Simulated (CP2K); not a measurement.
# CH7GaSi (SMILES [CH3][GaH][SiH3]) at PBE0/TZV2P-MOLOPT-PBE0-GTH (core potential)

Aim: the energy change on altering one bond length of CH7GaSi at PBE0/TZV2P-MOLOPT-PBE0-GTH (core potential), from 2 runs. 

Program for the calculation: CP2K 2026.2.

4 further runs of the same task are left out: 4 set aside as unsound or not needed.

## Step 1: The structure to begin with

The species is CH7GaSi (10 atoms), meant as a singlet with charge 0. SMILES: `[CH3][GaH][SiH3]`. The coordinates come from a PBE0-D4/def2-TZVP relaxation.

Bond lengths: C1–Ga2 1.971 Å, Ga2–Si3 2.419 Å, C1–H4 1.090 Å, C1–H5 1.094 Å, C1–H6 1.093 Å, Ga2–H7 1.578 Å, Si3–H8 1.492 Å, Si3–H9 1.489 Å, Si3–H10 1.492 Å. Some angles: C1–Ga2–Si3 120.8°, C1–Ga2–H7 118.1°, Si3–Ga2–H7 121.0°, Ga2–C1–H4 113.1°, Ga2–C1–H5 109.2°, Ga2–C1–H6 110.1°, Ga2–Si3–H8 110.2°, Ga2–Si3–H9 114.2°, Ga2–Si3–H10 110.2°, H4–C1–H5 108.5°.

## Step 2: The energy at PBE0/TZV2P-MOLOPT-PBE0-GTH (core potential)

job.inp

```
&GLOBAL
    PROJECT job
    RUN_TYPE ENERGY
    PRINT_LEVEL MEDIUM
&END GLOBAL
&FORCE_EVAL
    METHOD Quickstep
    &DFT
        BASIS_SET_FILE_NAME BASIS_MOLOPT_UZH
        BASIS_SET_FILE_NAME BASIS_ADMM_UZH
        POTENTIAL_FILE_NAME POTENTIAL_UZH
        CHARGE 0
        MULTIPLICITY 1
        # Quickstep
        &QS
            METHOD GPW
            EPS_DEFAULT 1.0E-10
        &END QS
        # real-space grids
        &MGRID
            CUTOFF 400
            REL_CUTOFF 50
            NGRIDS 4
        &END MGRID
        # no periodic images
        &POISSON
            PERIODIC NONE
            POISSON_SOLVER MULTIPOLE
        &END POISSON
        # SCF settings
        &SCF
            SCF_GUESS ATOMIC
            EPS_SCF 1.0E-06
            MAX_SCF 80
            ADDED_MOS 10
            &DIAGONALIZATION
                ALGORITHM STANDARD
            &END DIAGONALIZATION
            &MIXING
                METHOD DIRECT_P_MIXING
                ALPHA 0.4
            &END MIXING
        &END SCF
        &XC
            &XC_FUNCTIONAL
                &PBE
                    SCALE_X 0.75
                    SCALE_C 1.0
                &END PBE
            &END XC_FUNCTIONAL
            # exact exchange
            &HF
                FRACTION 0.25
                &SCREENING
                    EPS_SCHWARZ 1.0E-09
                    SCREEN_ON_INITIAL_P F
                &END SCREENING
                &INTERACTION_POTENTIAL
                    POTENTIAL_TYPE COULOMB
                &END INTERACTION_POTENTIAL
                &MEMORY
                    MAX_MEMORY 1050
                &END MEMORY
            &END HF
        &END XC
        &AUXILIARY_DENSITY_MATRIX_METHOD
            ADMM_TYPE ADMMS
            EXCH_CORRECTION_FUNC PBEX
        &END AUXILIARY_DENSITY_MATRIX_METHOD
        &PRINT
            &MOMENTS
                PERIODIC F
                REFERENCE COM
                MAX_MOMENT 1
            &END MOMENTS
            &MO ON
                ENERGIES T
                OCCUPATION_NUMBERS T
                NDIGITS 6
                &EACH
                    QS_SCF 0
                &END EACH
                ADD_LAST NUMERIC
            &END MO
            &HIRSHFELD OFF
            &END HIRSHFELD
        &END PRINT
    &END DFT
    &SUBSYS
        # box in angstrom
        &CELL
            ABC [angstrom] 11 11.7 10.2
            PERIODIC NONE
        &END CELL
        &COORD
            C     -1.123300     1.394100    -0.619200
            Ga     0.561500     0.659300     0.093300
            Si     0.786700    -1.705300     0.550700
            H     -1.924300     0.656600    -0.670400
            H     -0.947000     1.785400    -1.626000
            H     -1.454200     2.236500    -0.005700
            H      1.759600     1.654600     0.346000
            H      0.531000    -2.496200    -0.688800
            H      2.125000    -2.100900     1.069700
            H     -0.231700    -2.135100     1.553300
        &END COORD
        &TOPOLOGY
            &CENTER_COORDINATES
            &END CENTER_COORDINATES
        &END TOPOLOGY
        &KIND C
            BASIS_SET ORB TZV2P-MOLOPT-PBE0-GTH-q4
            BASIS_SET AUX_FIT admm-tzp-q4
            POTENTIAL GTH-PBE0-q4
        &END KIND
        &KIND Ga
            BASIS_SET ORB TZV2P-MOLOPT-PBE0-GTH-q13
            BASIS_SET AUX_FIT admm-tzp-q13
            POTENTIAL GTH-PBE0-q13
        &END KIND
        &KIND Si
            BASIS_SET ORB TZV2P-MOLOPT-PBE0-GTH-q4
            BASIS_SET AUX_FIT admm-tzp-q4
            POTENTIAL GTH-PBE0-q4
        &END KIND
        &KIND H
            BASIS_SET ORB TZV2P-MOLOPT-PBE0-GTH-q1
            BASIS_SET AUX_FIT admm-tzp-q1
            POTENTIAL GTH-PBE0-q1
        &END KIND
    &END SUBSYS
&END FORCE_EVAL
```

Run with:

```bash
$ OMP_NUM_THREADS=1 cp2k.psmp job.inp > job.out
```

What it wrote:

```text
CP2K| version string:                                       CP2K version 2026.2
[...]
 GLOBAL| Method name                                                        CP2K
[...]
 GLOBAL| Run type                                                         ENERGY
[...]
 DFT| Spin restricted Kohn-Sham (RKS) calculation                            RKS
 DFT| Multiplicity                                                             1
[...]
 DFT| Charge                                                                   0
[...]
 FUNCTIONAL| PBE:
 QS| Method:                                                                 GPW
[...]
 QS| Density cutoff [a.u.]:                                                200.0
[...]
 QS| Relative density cutoff [a.u.]:                                        25.0
[...]
                             - Atoms:                                         10
[...]
                             - Spherical basis functions:                    197
[...]
 Number of electrons:                                                         28
[...]
     1 P_Mix/Diag. 0.40E+00    5.3     2.45170822       -86.2290840897 -8.62E+01
[...]
    15 DIIS/Diag.  0.16E-05    3.1     0.00000059       -89.0667021838 -6.10E-12
  *** SCF run converged in    15 steps ***
[...]
  Overlap energy of the core charge distribution:               0.00000110255701
  Self energy of the core charge distribution:               -130.80705426660759
  Core Hamiltonian energy:                                     38.20522795495293
  Hartree energy:                                              18.71286464357974
  Exchange-correlation energy:                                -11.99553350299444
  Hartree-Fock Exchange energy:                                -3.18220811525351
  Total energy:                                               -89.06670218376587
[...]
                     Mulliken Population Analysis
 #  Atom  Element  Kind  Atomic population                           Net charge
       1     C        1          4.364022                             -0.364022
       2     Ga       2         12.815760                              0.184240
       3     Si       3          3.786728                              0.213272
       4     H        4          0.932638                              0.067362
       5     H        4          0.931676                              0.068324
       6     H        4          0.931158                              0.068842
       7     H        4          1.042461                             -0.042461
       8     H        4          1.065615                             -0.065615
       9     H        4          1.064325                             -0.064325
      10     H        4          1.065616                             -0.065616
 # Total charge                             28.000000                 -0.000000
[...]
  Dipole moment [Debye]
    X= -0.5741287E+00 Y=  0.6077356E+00 Z= -0.3076394E+00  Total=      0.8908469
 ENERGY| Total FORCE_EVAL ( QS ) energy [hartree]            -89.066702183765869
[...]
```

Run time: 50 s. Hardware: 1 thread of Arm Neoverse V2, shared host; peak memory 1.2 GiB.

## Step 3: The distorted shape

molecule.inp

```
&GLOBAL
 PROJECT_NAME molecule
 RUN_TYPE ENERGY
 PRINT_LEVEL MEDIUM
&END GLOBAL
&FORCE_EVAL
 METHOD QS
 &DFT
  BASIS_SET_FILE_NAME BASIS_MOLOPT_UZH
  BASIS_SET_FILE_NAME BASIS_ADMM_UZH
  POTENTIAL_FILE_NAME POTENTIAL_UZH
  CHARGE 0
  MULTIPLICITY 1
  &QS
   METHOD GPW
   EPS_DEFAULT 1.0E-10
  &END QS
  &MGRID
   CUTOFF 400
   REL_CUTOFF 50
   NGRIDS 4
  &END MGRID
  &POISSON
   PERIODIC NONE
   POISSON_SOLVER MULTIPOLE
  &END POISSON
  &SCF
   SCF_GUESS ATOMIC
   EPS_SCF 1.0E-06
   MAX_SCF 150
   ADDED_MOS 5
   &DIAGONALIZATION
    ALGORITHM STANDARD
   &END DIAGONALIZATION
   &MIXING
    METHOD DIRECT_P_MIXING
    ALPHA 0.4
   &END MIXING
  &END SCF
  &XC
   &XC_FUNCTIONAL
    &PBE
     SCALE_X 0.75
     SCALE_C 1.0
    &END PBE
   &END XC_FUNCTIONAL
   &HF
    FRACTION 0.25
    &SCREENING
     EPS_SCHWARZ 1.0E-09
     SCREEN_ON_INITIAL_P F
    &END SCREENING
    &INTERACTION_POTENTIAL
     POTENTIAL_TYPE COULOMB
    &END INTERACTION_POTENTIAL
    &MEMORY
     MAX_MEMORY 1050
    &END MEMORY
   &END HF
  &END XC
  &AUXILIARY_DENSITY_MATRIX_METHOD
   ADMM_TYPE ADMMS
   EXCH_CORRECTION_FUNC PBEX
  &END AUXILIARY_DENSITY_MATRIX_METHOD
  &PRINT
   &MOMENTS
    PERIODIC F
    REFERENCE COM
    MAX_MOMENT 1
   &END MOMENTS
   &MO ON
    ENERGIES T
    OCCUPATION_NUMBERS T
    NDIGITS 6
    &EACH
     QS_SCF 0
    &END EACH
    ADD_LAST NUMERIC
   &END MO
   &HIRSHFELD OFF
   &END HIRSHFELD
  &END PRINT
 &END DFT
 &SUBSYS
  &CELL
   ABC [angstrom] 11 12 10.2
   PERIODIC NONE
  &END CELL
  &COORD
   C     -1.024034     1.141391    -0.803242
   Ga     0.660766     0.406591    -0.090742
   Si     0.885966    -1.958009     0.366658
   H     -1.825034     0.403891    -0.854442
   H     -0.847734     1.532691    -1.810042
   H     -1.454200     2.236500    -0.005700
   H      1.858866     1.401891     0.161958
   H      0.630266    -2.748909    -0.872842
   H      2.224266    -2.353609     0.885658
   H     -0.132434    -2.387809     1.369258
  &END COORD
  &TOPOLOGY
   &CENTER_COORDINATES
   &END CENTER_COORDINATES
  &END TOPOLOGY
  &KIND C
   BASIS_SET ORB TZV2P-MOLOPT-PBE0-GTH-q4
   BASIS_SET AUX_FIT admm-tzp-q4
   POTENTIAL GTH-PBE0-q4
  &END KIND
  &KIND Ga
   BASIS_SET ORB TZV2P-MOLOPT-PBE0-GTH-q13
   BASIS_SET AUX_FIT admm-tzp-q13
   POTENTIAL GTH-PBE0-q13
  &END KIND
  &KIND Si
   BASIS_SET ORB TZV2P-MOLOPT-PBE0-GTH-q4
   BASIS_SET AUX_FIT admm-tzp-q4
   POTENTIAL GTH-PBE0-q4
  &END KIND
  &KIND H
   BASIS_SET ORB TZV2P-MOLOPT-PBE0-GTH-q1
   BASIS_SET AUX_FIT admm-tzp-q1
   POTENTIAL GTH-PBE0-q1
  &END KIND
 &END SUBSYS
&END FORCE_EVAL
```

Run with:

```bash
$ OMP_NUM_THREADS=1 cp2k.psmp -i molecule.inp -o molecule.out
```

What it wrote, cut to the lines that bear on the results:

```text
CP2K| version string:                                       CP2K version 2026.2
[...]
 GLOBAL| Method name                                                        CP2K
[...]
 GLOBAL| Run type                                                         ENERGY
[...]
 DFT| Spin restricted Kohn-Sham (RKS) calculation                            RKS
 DFT| Multiplicity                                                             1
[...]
 DFT| Charge                                                                   0
[...]
 FUNCTIONAL| PBE:
 QS| Method:                                                                 GPW
[...]
 QS| Density cutoff [a.u.]:                                                200.0
[...]
 QS| Relative density cutoff [a.u.]:                                        25.0
[...]
                             - Atoms:                                         10
[...]
                             - Spherical basis functions:                    197
[...]
 Number of electrons:                                                         28
[...]
     1 P_Mix/Diag. 0.40E+00    5.3     2.73942474       -86.0206425913 -8.60E+01
[...]
    15 DIIS/Diag.  0.37E-06    3.2     0.00000033       -89.0290420219 -4.79E-12
  *** SCF run converged in    15 steps ***
[...]
  Overlap energy of the core charge distribution:               0.00000077969625
  Self energy of the core charge distribution:               -130.80705426660759
  Core Hamiltonian energy:                                     37.96588187573780
  Hartree energy:                                              18.89709757002370
  Exchange-correlation energy:                                -11.92713765725011
  Hartree-Fock Exchange energy:                                -3.15783032350185
  Total energy:                                               -89.02904202190179
[...]
                     Mulliken Population Analysis
 #  Atom  Element  Kind  Atomic population                           Net charge
       1     C        1          4.390478                             -0.390478
       2     Ga       2         12.820132                              0.179868
       3     Si       3          3.787352                              0.212648
[...]
  Dipole moment [Debye]
    X= -0.4740120E+00 Y=  0.4163924E+00 Z= -0.3954377E+00  Total=      0.7446079
 ENERGY| Total FORCE_EVAL ( QS ) energy [hartree]            -89.029042021901788
[...]
```

It took 51 s on 1 thread of Arm Neoverse V2, shared host; peak memory 1.2 GiB.

## Step 4: Results

Level: PBE0/TZV2P-MOLOPT-PBE0-GTH (core potential).

| quantity | value |
| --- | --- |
| first shape: total energy | -89.06670 Eh |
| first shape: dipole moment | 0.89 D |
| first shape: HOMO energy | -7.31 eV |
| first shape: LUMO energy | -1.77 eV |
| first shape: HOMO–LUMO gap | 5.54 eV |
| distorted shape: total energy | -89.02904 Eh |
| distorted shape: dipole moment | 0.74 D |
| distorted shape: HOMO energy | -7.32 eV |
| distorted shape: LUMO energy | -1.80 eV |
| distorted shape: HOMO–LUMO gap | 5.51 eV |
| energy change with the C1–H6 bond stretched from 1.093 to 1.421 Å | 1.025 eV |

**Reading.** With the C1–H6 bond stretched from 1.093 to 1.421 Å the energy rises by 1.02 eV (99 kJ/mol).
